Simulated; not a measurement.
This script drives the DFT code, driven from Python.

`torsion_ch3bclfo.py`
```python
"""Energy of CH3BClFO as one group turns about a bond."""

import dft as az
from ase import Atoms

BASIS = "def2-SVP"
XC = "pbe0"
FORCE_TOL = 0.02
METHOD = "mp2"


def main() -> None:
    atoms = Atoms(["O", "B", "Cl", "C", "F", "H", "H", "H"], positions=[
        (-0.3679, 1.05, 1.3426),
        (0.2422, 0.019, 0.5927),
        (1.6855, -0.8157, 1.307),
        (-0.2257, -0.413, -0.8331),
        (-0.6718, -1.7603, -0.8036),
        (0.045, 1.9371, 1.0375),
        (0.5242, -0.2869, -1.5853),
        (-1.1393, 0.2127, -1.1136),
    ])

    # relax first, so that the scan starts from a minimum
    first = (
        az.Crystal.molecule_from_ase(atoms).calculation()
        .basis(gaussian=BASIS)
        .functional(XC)
        .relax(force_tolerance=FORCE_TOL, max_steps=80)
    )
    atoms.positions = first.run(threads=1).report["positions_ang"]

    start = atoms.get_dihedral(4, 3, 1, 0)
    energies = {}
    for turn in range(0, 360, 40):
        turned = atoms.copy()
        turned.set_dihedral(4, 3, 1, 0, start + turn, indices=[0, 1, 2, 5])
        base = az.Crystal.molecule_from_ase(turned).calculation()
        base = base.basis(gaussian=BASIS).correlation(METHOD)
        energies[round((start + turn) % 360)] = base.run(threads=1).report["free_energy_ev"]
    floor = min(energies.values())
    print("dihedral F4-C3-B1-O0 (deg)   E - E(min) (kJ/mol)")
    for angle, e in sorted(energies.items()):
        print(f"{angle:8d} {96.485332 * (e - floor):14.3f}  " + "#" * int(30 * (e - floor) / max(max(energies.values()) - floor, 1e-9)))


if __name__ == "__main__":
    main()
```

It is started by `python torsion_ch3bclfo.py`. How long does it take on 1 thread of Arm Neoverse V2, on a shared host, and how much memory does it need?

It took about 55 s, with a peak of 0.25 GiB, for 10 runs of the engine.

Running `python torsion_ch3bclfo.py` prints:
```text
dihedral F4-C3-B1-O0 (deg)   E - E(min) (kJ/mol)
      24          3.141  ###
      64         22.421  ########################
     104         26.636  #############################
     144         19.615  #####################
     184         16.120  #################
     224         20.602  ######################
     264         27.141  ##############################
     304         19.005  #####################
     344          0.000
```

The scan is rigid and the energies are electronic, in a modest basis. With rigid groups the curve can differ much from the relaxed path, the start wasn't checked as a minimum of this torsion, and equivalent turns needn't return to the same energy. The start is relaxed with a density functional and scanned with the wavefunction method, so it isn't exactly that method's minimum.
